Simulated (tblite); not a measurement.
# CH9GaSi2 (SMILES [CH3][Ga]([SiH3])[SiH3]) at IPEA1-xTB

What is the vertical singlet–triplet gap of CH9GaSi2 at IPEA1-xTB? Input form: an ASE script.

Program for the calculation: tblite 0.8.0.

3 further runs of the same task are left out: 1 that didn't finish, 2 set aside as unsound or not needed.

## (1) The system as given

CH9GaSi2: 13 atoms, total charge 0, spin state singlet. As SMILES, `[CH3][Ga]([SiH3])[SiH3]`. The shape is that of a PBE0-D4/def2-TZVP optimisation.

Bond lengths: C1–Ga2 1.976 Å, Ga2–Si3 2.423 Å, Ga2–Si4 2.424 Å, C1–H5 1.091 Å, C1–H6 1.091 Å, C1–H7 1.096 Å, Si3–H8 1.489 Å, Si3–H9 1.492 Å, Si3–H10 1.493 Å, Si4–H11 1.492 Å, Si4–H12 1.489 Å, Si4–H13 1.493 Å. Some angles: C1–Ga2–Si3 118.7°, C1–Ga2–Si4 118.7°, Si3–Ga2–Si4 122.5°, Ga2–C1–H5 112.1°, Ga2–C1–H6 112.0°, Ga2–C1–H7 108.1°, Ga2–Si3–H8 113.5°, Ga2–Si3–H9 111.0°, Ga2–Si3–H10 109.9°, Ga2–Si4–H11 110.7°.

## (2) Energy and forces at IPEA1-xTB

File geom.xyz:

```xyz
13

C     -0.039000     1.756100    -1.157200
Ga    -0.035100     0.115300    -0.056600
Si     0.914300     0.208800     2.171200
Si    -0.902300    -1.932700    -1.019500
H     -0.844200     1.754500    -1.893200
H     -0.107600     2.658000    -0.547000
H      0.908800     1.800300    -1.704800
H      0.787900    -1.069200     2.924600
H      0.267600     1.280300     2.983500
H      2.367400     0.540800     2.091200
H     -2.318500    -1.751700    -1.453700
H     -0.860000    -3.093800    -0.088400
H     -0.118900    -2.301700    -2.235100
```

File script.py:

```python
import json
import numpy as np
from ase.io import read
from tblite.ase import TBLite
from ase.units import Hartree
from ase.units import Debye

system = read("geom.xyz")
start = system.get_positions()

system.calc = TBLite(method="IPEA1-xTB", charge=0, spin_polarization=1.0)
print(f"Energy: {system.get_potential_energy() / Hartree:.6f} Eh")
print(f"Dipole: {np.linalg.norm(system.get_dipole_moment()) / Debye:.4f} D")
print("Charges:", np.round(system.get_charges(), 4))
print("Forces (eV/angstrom):")
for a, F in zip(system, system.get_forces()):
    print(f"{a.symbol:<2} {F[0]:11.6f} {F[1]:11.6f} {F[2]:11.6f}")
json.dump(dict(energy=system.get_potential_energy(), forces=system.get_forces().tolist(), dipole=system.get_dipole_moment().tolist(), charges=system.get_charges().tolist(),
               symbols=system.get_chemical_symbols(), start=start.tolist(), final=system.positions.tolist()), open("results.json", "w"))
```

Command:

```sh
$ python script.py
```

The log of the run:

```text
------------------------------------------------------------
  cycle        total energy    energy error   density error
------------------------------------------------------------
      1     -12.65305882481  -1.2813604E+01   2.7829070E-01
      2     -12.68810304674  -3.5044222E-02   1.4818731E-01
      3     -12.66424064109   2.3862406E-02   8.5323097E-02
      4     -12.70175254521  -3.7511904E-02   8.0753489E-03
      5     -12.70197891692  -2.2637171E-04   2.8851862E-03
      6     -12.70198370047  -4.7835485E-06   4.0200880E-04
      7     -12.70198376301  -6.2546725E-08   5.7156748E-05
      8     -12.70198377499  -1.1971901E-08   1.4903457E-05
------------------------------------------------------------

 total:                                   0.016 sec
Energy: -12.701984 Eh
Dipole: 1.5157 D
Charges: [-0.1185  0.0131  0.1067  0.1068  0.0394  0.0395  0.0472 -0.0366 -0.0406
 -0.0399 -0.0404 -0.0366 -0.0401]
Forces (eV/angstrom):
C    -0.027268    0.714260   -0.461523
Ga    0.005858   -1.709548    1.147287
Si    0.175130    0.206455    0.236402
Si   -0.136552   -0.150391   -0.297449
H    -0.111700    0.393984   -0.302796
H    -0.050892    0.465419   -0.188888
H     0.165169    0.281495   -0.281316
H     0.223745    0.818552   -0.137746
H     0.576253   -0.705078   -0.185957
H    -0.818297   -0.217001    0.393124
H     0.805586   -0.443593    0.146919
H    -0.157625    0.422388   -0.732357
H    -0.649407   -0.076942    0.664300
```

Run time: 1 s. Hardware: 1 thread of Arm Neoverse N1, shared host.

## (3) The triplet

File input.xyz:

```xyz
13

C     -0.039000     1.756100    -1.157200
Ga    -0.035100     0.115300    -0.056600
Si     0.914300     0.208800     2.171200
Si    -0.902300    -1.932700    -1.019500
H     -0.844200     1.754500    -1.893200
H     -0.107600     2.658000    -0.547000
H      0.908800     1.800300    -1.704800
H      0.787900    -1.069200     2.924600
H      0.267600     1.280300     2.983500
H      2.367400     0.540800     2.091200
H     -2.318500    -1.751700    -1.453700
H     -0.860000    -3.093800    -0.088400
H     -0.118900    -2.301700    -2.235100
```

File script.py:

```python
import json
import numpy as np
from ase.io import read
from tblite.ase import TBLite
from ase.units import kJ, mol as mol_
from ase.units import Debye

atoms = read("input.xyz")
start = atoms.get_positions()

atoms.calc = TBLite(method="IPEA1-xTB", multiplicity=3, spin_polarization=1.0)
print(f"Energy: {atoms.get_potential_energy() / (kJ / mol_):.6f} kJ/mol")
print(f"Dipole: {np.linalg.norm(atoms.get_dipole_moment()) / Debye:.4f} D")
print("Charges:", np.round(atoms.get_charges(), 4))
print("Forces (eV/angstrom):")
for a, F in zip(atoms, atoms.get_forces()):
    print(f"{a.symbol:<2} {F[0]:11.6f} {F[1]:11.6f} {F[2]:11.6f}")
json.dump(dict(energy=atoms.get_potential_energy(), forces=atoms.get_forces().tolist(), dipole=atoms.get_dipole_moment().tolist(), charges=atoms.get_charges().tolist(),
               symbols=atoms.get_chemical_symbols(), start=start.tolist(), final=atoms.positions.tolist()), open("results.json", "w"))
```

Command:

```sh
$ python script.py
```

The log of the run:

```text
------------------------------------------------------------
  cycle        total energy    energy error   density error
------------------------------------------------------------
      1     -12.57374599520  -1.2734291E+01   3.1365088E-01
      2     -12.60237549672  -2.8629502E-02   1.7074657E-01
      3     -12.56779935367   3.4576143E-02   9.1961720E-02
      4     -12.61699754924  -4.9198196E-02   7.0763567E-03
      5     -12.61715310486  -1.5555562E-04   3.1692913E-03
      6     -12.61715832972  -5.2248633E-06   1.4431552E-03
      7     -12.61715938755  -1.0578230E-06   3.9789570E-04
      8     -12.61715927832   1.0922592E-07   1.6721321E-04
      9     -12.61715952947  -2.5115423E-07   4.8464065E-05
     10     -12.61715953844  -8.9667420E-09   2.2728019E-05
     11     -12.61715953969  -1.2511219E-09   9.4696999E-06
------------------------------------------------------------

 total:                                   0.020 sec
Energy: -33126.347814 kJ/mol
Dipole: 1.4841 D
Charges: [-0.1169 -0.1003  0.158   0.1582  0.0382  0.0381  0.0348 -0.0347 -0.0347
 -0.0358 -0.0352 -0.0345 -0.0353]
Forces (eV/angstrom):
C     0.292725    0.589905   -0.546704
Ga   -0.148374   -1.961802    1.400390
Si   -0.008543   -0.366494    0.123716
Si    0.058184   -0.265408    0.269748
H    -0.184041    0.395900   -0.274675
H    -0.118449    0.475872   -0.151200
H     0.107980    0.428673   -0.351251
H     0.135074    0.800641   -0.365026
H     0.452694   -0.550680   -0.392817
H    -0.753369   -0.101772    0.221613
H     0.776300   -0.181099    0.126254
H    -0.066149    0.627649   -0.630512
H    -0.544033    0.108615    0.570465
```

Run time: 1 s. Hardware: 1 thread of Arm Neoverse N1, shared host.

## (4) Outcome

Level: IPEA1-xTB.

| quantity | value |
| --- | --- |
| singlet: total energy | -12.70198 Eh |
| singlet: dipole moment | 1.52 D |
| singlet: largest force on an atom | 2.059 eV/Å |
| triplet: total energy | -12.61716 Eh |
| triplet: dipole moment | 1.48 D |
| triplet: largest force on an atom | 2.415 eV/Å |
| vertical energy of the triplet above the singlet | 2.308 eV |

At this shape the triplet lies 2.31 eV (53 kcal/mol) above the singlet. The largest force (singlet) is 2.06 eV/Å: the shape isn't a stationary point for this species at this level.
